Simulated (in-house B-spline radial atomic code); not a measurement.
# Mt⁵⁵⁺: excited configurations

How much energy does it take to promote electrons of Mt⁵⁵⁺ to other shells? Each configuration is solved by itself and compared with the reference.

Program: in-house B-spline radial atomic code version 1. Level of theory: Dirac-Hartree-Fock, average of configuration, Fermi nucleus, basis-set limit. These are calculated values, not measurements, unless marked.

## 1. What is computed

- element: meitnerium (Z = 109)
- charge: +55
- electrons: 54
- configuration: [Kr] 4d10 4f8
- Hamiltonian: Dirac-Coulomb
- nucleus: Fermi, rms radius 6.020 fm

The outer shells:

[Kr] 4d10 4f8
```
[Kr] core
4d [↑↓][↑↓][↑↓][↑↓][↑↓]
4f [↑↓][↑ ][↑ ][↑ ][↑ ][↑ ][↑ ]
```

The boxes draw the filling by Hund's rule, which heavy ions in jj coupling don't follow; these runs average over all states of the configuration.

The configuration is taken from the isoelectronic series, and need not be the lowest at this charge.

Settings of the run:

```ini
Z = 109
electrons = 54.0
configuration = [Kr] 4d10 4f8
hamiltonian = dirac
method = hf
spin_polarised = False
nucleus = fermi
rms_radius = 6.019619753085271
mass_number = 277
atomic_mass = 277.153525
speed_of_light = 137.035999084
```

The reference is known from an earlier run: -41853.032920 hartree in all. Up to eight levels, counted from the top:

```csv
orbital,occupation,energy (eV),<r> (bohr)
3d5/2,6,-8358.32,0.1135
4s1/2,2,-5160.15,0.2340
4p1/2,2,-4927.20,0.2293
4p3/2,4,-4227.39,0.2649
4d3/2,4,-3869.28,0.2542
4d5/2,6,-3747.39,0.2637
4f5/2,3.42857,-3315.86,0.2387
4f7/2,4.57143,-3278.90,0.2430
```

## 2. Configuration [Kr] 4d10 4f7 8g1

Changes to the settings of step 1:

```diff
@@ -2,3 +2,3 @@
 electrons = 54.0
-configuration = [Kr] 4d10 4f8
+configuration = [Kr] 4d10 4f7 8g1
 hamiltonian = dirac
```

The program writes no log. Results of the run, from its result record (rounded, main fields):

```text
{
  "status": "converged",
  "iterations": 8,
  "energy [hartree]": {"total": -41757.4238748, "kinetic": 58502.4580023, "nuclear": -108825.54568, "coulomb": 9086.34073818, "exact_exchange": -520.676935491},
  "breit [hartree]": {"gaunt": 77.74119, "retardation": -7.842668, "frequency_dependence": -2.249912},
  "qed [hartree]": {"self_energy": 74.72411, "uehling": -25.266, "wichmann_kroll": 1.571079},
  "recoil [hartree]": 0.042698,
  "total_with_corrections [hartree]": -41638.7033874,
  "orbitals [hartree, bohr; first row names the columns]": [
    ["name", "occ", "eps", "<r>"],
    ["1s1/2", 2.0, -6671.9559, 0.010342],
    ["2s1/2", 2.0, -1425.5914, 0.042426],
    ["2p1/2", 2.0, -1387.2091, 0.03324],
    ["2p3/2", 4.0, -1045.0761, 0.046043],
    ["3s1/2", 2.0, -453.841, 0.11152],
    ["3p1/2", 2.0, -435.93605, 0.10344],
    ["3p3/2", 4.0, -352.18517, 0.12566],
    ["3d3/2", 4.0, -325.06021, 0.10731],
    ["3d5/2", 6.0, -310.28596, 0.11344],
    ["4s1/2", 2.0, -192.1684, 0.23341],
    ["4p1/2", 2.0, -183.62042, 0.22858],
    ["4p3/2", 4.0, -157.6954, 0.26385],
    ["4d3/2", 4.0, -144.56963, 0.25303],
    ["4d5/2", 6.0, -140.04109, 0.2624],
    ["4f5/2", 3.0, -124.42517, 0.23711],
    ["4f7/2", 4.0, -123.04582, 0.24131],
    ["8g7/2", 0.44444, -25.373644, 1.4715],
    ["8g9/2", 0.55556, -25.328006, 1.4748]
  ],
  "sum_r [bohr^k]": {"-1": 999.0691, "1": 10.11439, "2": 4.53077},
  "energy_minus_base [hartree]": 95.6090449,
  "energy_minus_base_with_corrections [hartree]": 95.5650602
}
```

Wall time 0.98 s (1 thread, shared host).

energy_minus_base is the energy less that of the reference run.

## 3. Configuration [Kr] 4d9 4f9

Changes to the settings of step 2:

```diff
@@ -2,3 +2,3 @@
 electrons = 54.0
-configuration = [Kr] 4d10 4f7 8g1
+configuration = [Kr] 4d9 4f9
 hamiltonian = dirac
```

Main fields:

```text
{
  "status": "converged",
  "iterations": 8,
  "energy [hartree]": {"total": -41834.3734118, "kinetic": 58570.3921517, "nuclear": -109122.967881, "coulomb": 9241.93372544, "exact_exchange": -523.731408413},
  "breit [hartree]": {"gaunt": 77.69012, "retardation": -7.836579, "frequency_dependence": -2.246757},
  "qed [hartree]": {"self_energy": 74.70778, "uehling": -25.26431, "wichmann_kroll": 1.57097},
  "recoil [hartree]": 0.04264502,
  "total_with_corrections [hartree]": -41715.7095426,
  "orbitals [hartree, bohr; first row names the columns]": [
    ["name", "occ", "eps", "<r>"],
    ["1s1/2", 2.0, -6669.2047, 0.010342],
    ["2s1/2", 2.0, -1422.6293, 0.04242],
    ["2p1/2", 2.0, -1384.3111, 0.033235],
    ["2p3/2", 4.0, -1042.0724, 0.046033],
    ["3s1/2", 2.0, -450.53435, 0.11153],
    ["3p1/2", 2.0, -432.6532, 0.10345],
    ["3p3/2", 4.0, -348.92987, 0.12571],
    ["3d3/2", 4.0, -321.80679, 0.10748],
    ["3d5/2", 6.0, -307.0266, 0.11364],
    ["4s1/2", 2.0, -189.43664, 0.23412],
    ["4p1/2", 2.0, -180.84637, 0.22934],
    ["4p3/2", 4.0, -155.16301, 0.26503],
    ["4d3/2", 3.6, -142.13333, 0.25421],
    ["4d5/2", 5.4, -137.66344, 0.26369],
    ["4f5/2", 3.8571, -121.64315, 0.23893],
    ["4f7/2", 5.1429, -120.28994, 0.24319]
  ],
  "sum_r [bohr^k]": {"-1": 1001.798, "1": 8.899088, "2": 2.146163},
  "energy_minus_base [hartree]": 18.6595079,
  "energy_minus_base_with_corrections [hartree]": 18.558905
}
```

It took 0.69 s on 1 thread, shared host.

## 4. Run with [Kr] 4d10 4f7 5p1

Changes to the settings of step 3:

```diff
@@ -2,3 +2,3 @@
 electrons = 54.0
-configuration = [Kr] 4d9 4f9
+configuration = [Kr] 4d10 4f7 5p1
 hamiltonian = dirac
```

Main fields:

```text
{
  "status": "converged",
  "iterations": 8,
  "energy [hartree]": {"total": -41822.6832206, "kinetic": 58583.7200528, "nuclear": -109054.835017, "coulomb": 9170.10870779, "exact_exchange": -521.67696386},
  "breit [hartree]": {"gaunt": 77.88758, "retardation": -7.864582, "frequency_dependence": -2.256541},
  "qed [hartree]": {"self_energy": 74.74707, "uehling": -25.26981, "wichmann_kroll": 1.571401},
  "recoil [hartree]": 0.04270104,
  "total_with_corrections [hartree]": -41703.825398,
  "orbitals [hartree, bohr; first row names the columns]": [
    ["name", "occ", "eps", "<r>"],
    ["1s1/2", 2.0, -6669.9283, 0.010342],
    ["2s1/2", 2.0, -1423.7651, 0.042428],
    ["2p1/2", 2.0, -1385.3487, 0.033243],
    ["2p3/2", 4.0, -1043.2734, 0.046046],
    ["3s1/2", 2.0, -452.21826, 0.11154],
    ["3p1/2", 2.0, -434.30241, 0.10346],
    ["3p3/2", 4.0, -350.59449, 0.12569],
    ["3d3/2", 4.0, -323.42349, 0.10735],
    ["3d5/2", 6.0, -308.66207, 0.11348],
    ["4s1/2", 2.0, -190.75778, 0.23354],
    ["4p1/2", 2.0, -182.20988, 0.22872],
    ["4p3/2", 4.0, -156.33204, 0.26413],
    ["4d3/2", 4.0, -143.17133, 0.25338],
    ["4d5/2", 6.0, -138.65436, 0.26277],
    ["4f5/2", 3.0, -122.99891, 0.23752],
    ["4f7/2", 4.0, -121.62434, 0.24172],
    ["5p1/2", 0.33333, -97.232064, 0.42051],
    ["5p3/2", 0.66667, -87.312424, 0.47025]
  ],
  "sum_r [bohr^k]": {"-1": 1001.173, "1": 9.103549, "2": 2.307422},
  "energy_minus_base [hartree]": 30.3496991,
  "energy_minus_base_with_corrections [hartree]": 30.4430496
}
```

Wall time 0.81 s (1 thread, shared host).

## 5. [Kr] 4d9 4f8 6p1

Changes to the settings of step 4:

```diff
@@ -2,3 +2,3 @@
 electrons = 54.0
-configuration = [Kr] 4d10 4f7 5p1
+configuration = [Kr] 4d9 4f8 6p1
 hamiltonian = dirac
```

Main fields:

```text
{
  "status": "converged",
  "iterations": 8,
  "energy [hartree]": {"total": -41772.1073104, "kinetic": 58519.9230053, "nuclear": -108904.047173, "coulomb": 9130.76375755, "exact_exchange": -518.746900362},
  "breit [hartree]": {"gaunt": 77.69969, "retardation": -7.837554, "frequency_dependence": -2.251939},
  "qed [hartree]": {"self_energy": 74.7316, "uehling": -25.26911, "wichmann_kroll": 1.571313},
  "recoil [hartree]": 0.04267668,
  "total_with_corrections [hartree]": -41653.4206342,
  "orbitals [hartree, bohr; first row names the columns]": [
    ["name", "occ", "eps", "<r>"],
    ["1s1/2", 2.0, -6671.284, 0.010342],
    ["2s1/2", 2.0, -1424.8806, 0.042422],
    ["2p1/2", 2.0, -1386.527, 0.033237],
    ["2p3/2", 4.0, -1044.3429, 0.046036],
    ["3s1/2", 2.0, -452.8606, 0.11151],
    ["3p1/2", 2.0, -434.98097, 0.10343],
    ["3p3/2", 4.0, -351.21016, 0.12565],
    ["3d3/2", 4.0, -324.10298, 0.10742],
    ["3d5/2", 6.0, -309.31662, 0.11357],
    ["4s1/2", 2.0, -191.23647, 0.23353],
    ["4p1/2", 2.0, -182.65774, 0.2287],
    ["4p3/2", 4.0, -156.7856, 0.26408],
    ["4d3/2", 3.6, -143.77633, 0.25314],
    ["4d5/2", 5.4, -139.2622, 0.26251],
    ["4f5/2", 3.4286, -123.46856, 0.23748],
    ["4f7/2", 4.5714, -122.09656, 0.24168],
    ["6p1/2", 0.33333, -61.843762, 0.66673],
    ["6p3/2", 0.66667, -56.801345, 0.72707]
  ],
  "sum_r [bohr^k]": {"-1": 999.7894, "1": 9.335369, "2": 2.622752},
  "energy_minus_base [hartree]": 80.9256093,
  "energy_minus_base_with_corrections [hartree]": 80.8478134
}
```

Wall time 0.93 s (1 thread, shared host).

Radial density 4πr²n(r) and radial functions P(r) = rR(r):

```csv
r (bohr),4πr²n,4d5/2,4f7/2,6p3/2
0.00114,70.45,0.0001,0.0000,0.0073
0.00171,102.9,0.0004,0.0000,0.0149
0.00257,140.8,0.0012,0.0000,0.0300
0.00385,175.2,0.0036,0.0000,0.0586
0.00578,191.9,0.0108,0.0001,0.1103
0.00867,181.3,0.0314,0.0006,0.1956
0.0130,162.1,0.0871,0.0026,0.3153
0.0195,177.3,0.2238,0.0110,0.4331
0.0293,216.1,0.5140,0.0427,0.4344
0.0440,196.8,0.9844,0.1484,0.1483
0.0660,184.0,1.3969,0.4395,-0.3933
0.0990,212.0,1.0569,1.0483,-0.5648
0.149,133.8,-0.5483,1.8603,0.2769
0.223,134.3,-2.1102,2.1716,0.7349
0.334,64.23,-1.7454,1.4335,-0.6936
0.502,4.126,-0.4722,0.4062,-0.3681
0.753,2.354,-0.0297,0.0322,1.5237
1.13,0.2348,-0.0002,0.0004,0.5403
1.70,0.0001885,0.0000,0.0000,0.0161
2.54,2.353e-10,0.0000,0.0000,0.0000
```

Clear maxima of the radial density (full grid of the record): 0.0058, 0.029, 0.099, 0.22, 0.75 bohr.

## 6. Run with [Kr] 4d9 4f8 8g1

Changes to the settings of step 5:

```diff
@@ -2,3 +2,3 @@
 electrons = 54.0
-configuration = [Kr] 4d9 4f8 6p1
+configuration = [Kr] 4d9 4f8 8g1
 hamiltonian = dirac
```

Main fields:

```text
{
  "status": "converged",
  "iterations": 8,
  "energy [hartree]": {"total": -41738.9700826, "kinetic": 58478.5311383, "nuclear": -108786.962541, "coulomb": 9087.8715922, "exact_exchange": -518.410271857},
  "breit [hartree]": {"gaunt": 77.62611, "retardation": -7.826346, "frequency_dependence": -2.2484},
  "qed [hartree]": {"self_energy": 74.71963, "uehling": -25.26717, "wichmann_kroll": 1.571149},
  "recoil [hartree]": 0.04266491,
  "total_with_corrections [hartree]": -41620.3524488,
  "orbitals [hartree, bohr; first row names the columns]": [
    ["name", "occ", "eps", "<r>"],
    ["1s1/2", 2.0, -6672.3193, 0.010342],
    ["2s1/2", 2.0, -1425.812, 0.042421],
    ["2p1/2", 2.0, -1387.4767, 0.033236],
    ["2p3/2", 4.0, -1045.2619, 0.046034],
    ["3s1/2", 2.0, -453.68574, 0.1115],
    ["3p1/2", 2.0, -435.81249, 0.10342],
    ["3p3/2", 4.0, -352.01935, 0.12563],
    ["3d3/2", 4.0, -324.93525, 0.1074],
    ["3d5/2", 6.0, -310.14213, 0.11355],
    ["4s1/2", 2.0, -191.96807, 0.23348],
    ["4p1/2", 2.0, -183.39045, 0.22865],
    ["4p3/2", 4.0, -157.50064, 0.264],
    ["4d3/2", 3.6, -144.50516, 0.25302],
    ["4d5/2", 5.4, -139.98622, 0.26239],
    ["4f5/2", 3.4286, -124.20662, 0.23733],
    ["4f7/2", 4.5714, -122.83241, 0.24153],
    ["8g7/2", 0.44444, -25.368092, 1.4719],
    ["8g9/2", 0.55556, -25.322704, 1.4751]
  ],
  "sum_r [bohr^k]": {"-1": 998.7152, "1": 10.09902, "2": 4.522418},
  "energy_minus_base [hartree]": 114.062837,
  "energy_minus_base_with_corrections [hartree]": 113.915999
}
```

It took 1 s on 1 thread, shared host.

## 7. All configurations in order

| net move | configuration | energy above the reference (eV) | with Breit, QED, recoil (eV) | largest <r> (bohr) |
| --- | --- | --- | --- | --- |
| 4d → 4f | [Kr] 4d9 4f9 | 507.75 | 505.01 | 0.265 |
| 4f → 5p | [Kr] 4d10 4f7 5p1 | 825.86 | 828.40 | 0.470 |
| 4d → 6p | [Kr] 4d9 4f8 6p1 | 2202.10 | 2199.98 | 0.727 |
| 4f → 8g | [Kr] 4d10 4f7 8g1 | 2601.65 | 2600.46 | 1.47 |
| 4d → 8g | [Kr] 4d9 4f8 8g1 | 3103.81 | 3099.81 | 1.48 |

Quantum defects of the promoted electron, δ = n − ζ/√(−2ε) with ζ = 56 and ε its orbital energy in hartree:

| promotion | δ |
| --- | --- |
| 4f → 5p | 0.840 |
| 4d → 6p | 0.822 |
| 4f → 8g | 0.135 |
| 4d → 8g | 0.134 |

What this shows: The lowest of them is 4d → 4f at 507.75 eV and the highest 4d → 8g at 3103.81 eV. These are averages over configurations, without correlation, not spectroscopic levels.
